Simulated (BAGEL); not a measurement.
# GeHOF (SMILES [OH][Ge][F]), step by step

Wanted: a single-point energy (HF/cc-pVDZ-DK), then a single-point energy (NEVPT2(2,2)/cc-pVDZ-DK) of GeHOF. 

The calculation is run with BAGEL 1.2.2.

4 further runs of the same task are left out: 3 that didn't finish, 1 set aside as unsound or not needed.

## (1) The system as given

GeHOF: 4 atoms, total charge 0, spin state singlet. SMILES: `[OH][Ge][F]`. The coordinates come from a PBE0-D4/def2-TZVP relaxation.

Bond lengths: O1–Ge2 1.771 Å, Ge2–F3 1.767 Å, O1–H4 0.964 Å. Angles: O1–Ge2–F3 97.0°, Ge2–O1–H4 113.8°.

## (2) A single-point energy at HF/cc-pVDZ-DK (DKH2, density fitting with cc-pvtz-jkfit) (run 1)

Input file job.json:

```json
{ "bagel" : [

{
  "title" : "molecule",
  "basis" : "cc-pvdz-dk.json",
  "df_basis" : "cc-pvtz-jkfit",
  "angstrom" : "true",
  "dkh" : "true",
  "geometry" : [
    { "atom" : "O", "xyz" : [   -0.819700,    0.539200,   -0.381100 ] },
    { "atom" : "Ge", "xyz" : [   -0.389900,   -0.693000,    0.815800 ] },
    { "atom" : "F", "xyz" : [    1.336900,   -0.758800,    0.447800 ] },
    { "atom" : "H", "xyz" : [   -0.071800,    0.852400,   -0.902700 ] }
  ]
},
{
  "title" : "hf"
},
{
  "title" : "print",
  "file" : "orbitals.molden",
  "orbitals" : "true"
}

]}
```

The basis set cc-pVDZ-DK is read from a file made from the Basis Set Exchange's data (not shown).

Launch:

```bash
$ BAGEL_NUM_THREADS=1 BAGEL job.json > job.out
```

Standard output:

```text
* using 1 threads per process

  ===============================================================
  ===============================================================

  *** Geometry ***

  { "atom" : "O", "xyz" : [     -1.549009,      1.018940,     -0.720175 ] },
  { "atom" : "Ge", "xyz" : [     -0.736804,     -1.309580,      1.541639 ] },
  { "atom" : "F", "xyz" : [      2.526375,     -1.433924,      0.846219 ] },
  { "atom" : "H", "xyz" : [     -0.135682,      1.610803,     -1.705856 ] },

  Number of auxiliary basis functions:      395

  Since a DF basis is specified, we compute 2- and 3-index integrals:
    o Being stored without compression. Storage requirement is 0.011 GB

  Number of basis functions:       60
  Number of electrons      :       50

    * METHOD: MOLECULE                             0.09

  *** RHF ***

  === Nuclear Repulsion ===
   190.6711972541

      * DIIS with orbital gradients will be used.

  === RHF iteration (cc-pvdz-dk.json) ===
      0      -2271.73480245          0.02491108           0.03
      1      -2271.88022937          0.02106627           0.02
      2      -2272.03710223          0.00152447           0.02
      3      -2272.03849889          0.00052808           0.02
      4      -2272.03866204          0.00019093           0.02
      5      -2272.03868940          0.00005455           0.02
      6      -2272.03869273          0.00001538           0.02
      7      -2272.03869296          0.00000437           0.02
      8      -2272.03869298          0.00000213           0.02
      9      -2272.03869299          0.00000081           0.02
     10      -2272.03869299          0.00000034           0.02
     11      -2272.03869299          0.00000017           0.02
     12      -2272.03869299          0.00000004           0.02
     13      -2272.03869299          0.00000001           0.02
    * SCF iteration converged.

    * Permanent dipole moment:
           (    0.285825,     0.077767,    -0.154801) a.u.

    * METHOD: HF                                   0.44

    * METHOD: PRINT                                0.00

  ===============================================================
```

It took 0.82 s on 1 thread of Intel Xeon 6975P-C (Granite Rapids), shared host.

## (3) A single-point energy at NEVPT2(2,2)/cc-pVDZ-DK (DKH2, density fitting with cc-pvtz-jkfit, 2 states averaged) (run 2)

Input file input.json:

```json
{ "bagel": [

{
  "title": "molecule",
  "basis": "cc-pvdz-dk.json",
  "df_basis": "cc-pvtz-jkfit",
  "angstrom": true,
  "dkh": true,
  "geometry": [
    { "atom": "O", "xyz": [      -0.819700,       0.539200,      -0.381100 ] },
    { "atom": "Ge", "xyz": [      -0.389900,      -0.693000,       0.815800 ] },
    { "atom": "F", "xyz": [       1.336900,      -0.758800,       0.447800 ] },
    { "atom": "H", "xyz": [      -0.071800,       0.852400,      -0.902700 ] }
  ]
},

{ "title": "hf" },

{
  "title": "nevpt2",
  "nstate": 2,
  "nact": 2,
  "nclosed": 24,
  "active": [24, 26],
  "maxiter": 200,
  "natocc": true,
  "ncore": 11,
  "istate": 0
}

]}
```

The basis set cc-pVDZ-DK is read from a file made from the Basis Set Exchange's data (not shown).

Launch:

```bash
$ BAGEL_NUM_THREADS=1 BAGEL input.json > input.out
```

Standard output:

```text
* using 1 threads per process

  ===============================================================
  ===============================================================

  *** Geometry ***

  { "atom" : "O", "xyz" : [     -1.549009,      1.018940,     -0.720175 ] },
  { "atom" : "Ge", "xyz" : [     -0.736804,     -1.309580,      1.541639 ] },
  { "atom" : "F", "xyz" : [      2.526375,     -1.433924,      0.846219 ] },
  { "atom" : "H", "xyz" : [     -0.135682,      1.610803,     -1.705856 ] },

  Number of auxiliary basis functions:      395

  Since a DF basis is specified, we compute 2- and 3-index integrals:
    o Being stored without compression. Storage requirement is 0.011 GB

  Number of basis functions:       60
  Number of electrons      :       50

    * METHOD: MOLECULE                             0.10

  *** RHF ***

  === Nuclear Repulsion ===
   190.6711972541

      * DIIS with orbital gradients will be used.

  === RHF iteration (cc-pvdz-dk.json) ===
      0      -2271.73480245          0.02491108           0.03
      1      -2271.88022937          0.02106627           0.02
      2      -2272.03710223          0.00152447           0.02
      3      -2272.03849889          0.00052808           0.02
      4      -2272.03866204          0.00019093           0.02
      5      -2272.03868940          0.00005455           0.02
      6      -2272.03869273          0.00001538           0.02
      7      -2272.03869296          0.00000437           0.02
      8      -2272.03869298          0.00000213           0.02
      9      -2272.03869299          0.00000081           0.02
     10      -2272.03869299          0.00000034           0.02
     11      -2272.03869299          0.00000017           0.02
     12      -2272.03869299          0.00000004           0.02
     13      -2272.03869299          0.00000001           0.02
    * SCF iteration converged.

    * Permanent dipole moment:
           (    0.285825,     0.077767,    -0.154801) a.u.

    * METHOD: HF                                   0.44

    * freezing 11 orbitals
  ---------------------------
      CASSCF calculation
  ---------------------------

    ==== Active orbitals : =====
         Orbital 24
         Orbital 26
    ============================

    * nstate   :      2
    * nclosed  :     24
    * nact     :      2
    * nvirt    :     34
  === CASSCF iteration (cc-pvdz-dk.json) ===

    * Using the second-order algorithm

      0  0     -2272.03982922     1.66e-02      0.01
      0  1     -2271.71960620     0.00e+00      0.01

      1  0     -2272.02686173     7.95e-04      0.13
      1  1     -2271.77455005     0.00e+00      0.13

      2  0     -2272.02685963     2.28e-05      0.14
      2  1     -2271.77486021     0.00e+00      0.14

      3  0     -2272.02688024     7.14e-09      0.14
      3  1     -2271.77483969     0.00e+00      0.14

    * Second-order optimization converged. *

     guess   0:   closed 1.                   open ..
     guess   1:   closed ..                   open 11

  === FCI iteration ===

      0  0     -2272.02681299     4.06e-03      0.00
      0  1     -2271.77483258     1.14e-03      0.00

      1  0 *   -2272.02688024     1.18e-16      0.00
      1  1 *   -2271.77483969     2.56e-16      0.00

     * ci vector, state   0, <S^2> = 0.0000
       2.     0.9356411844
       ab     0.2495064027
       ba     0.2495064027

     * ci vector, state   1, <S^2> = 0.0000
       ba     0.6616241796
       ab     0.6616241796
       2.    -0.3528414972

  === DF-NEVPT2 calculation ===

    * 3-index integral transformation done
    * assembly done

      NEVPT2 state 0 correlation energy:   -0.4920326556      0.04

          (+0)     -0.3437194771
          (+0)'    -0.0387698371
          (+1)     -0.0183569409
          (+1)'    -0.0000363800
          (+2)     -0.0037352425
          (-1)     -0.0691722287
          (-1)'    -0.0075834631
          (-2)     -0.0106590862

      NEVPT2 state 0 total energy:       -2272.5189128948

    * METHOD: NEVPT2                               0.61

  ===============================================================
```

Run time: 1.4 s. Hardware: 1 thread of Intel Xeon 6975P-C (Granite Rapids), shared host.

## (4) What came out

```
                                       quantity           value
             run 1, HF/cc-pVDZ-DK: total energy  -2272.03869 Eh
            run 1, HF/cc-pVDZ-DK: dipole moment          0.85 D
              run 1, HF/cc-pVDZ-DK: HOMO energy       -11.12 eV
              run 1, HF/cc-pVDZ-DK: LUMO energy         1.15 eV
            run 1, HF/cc-pVDZ-DK: HOMO–LUMO gap        12.28 eV
run 2, NEVPT2(2,2)/cc-pVDZ-DK: energy of root 0  -2272.51891 Eh
```
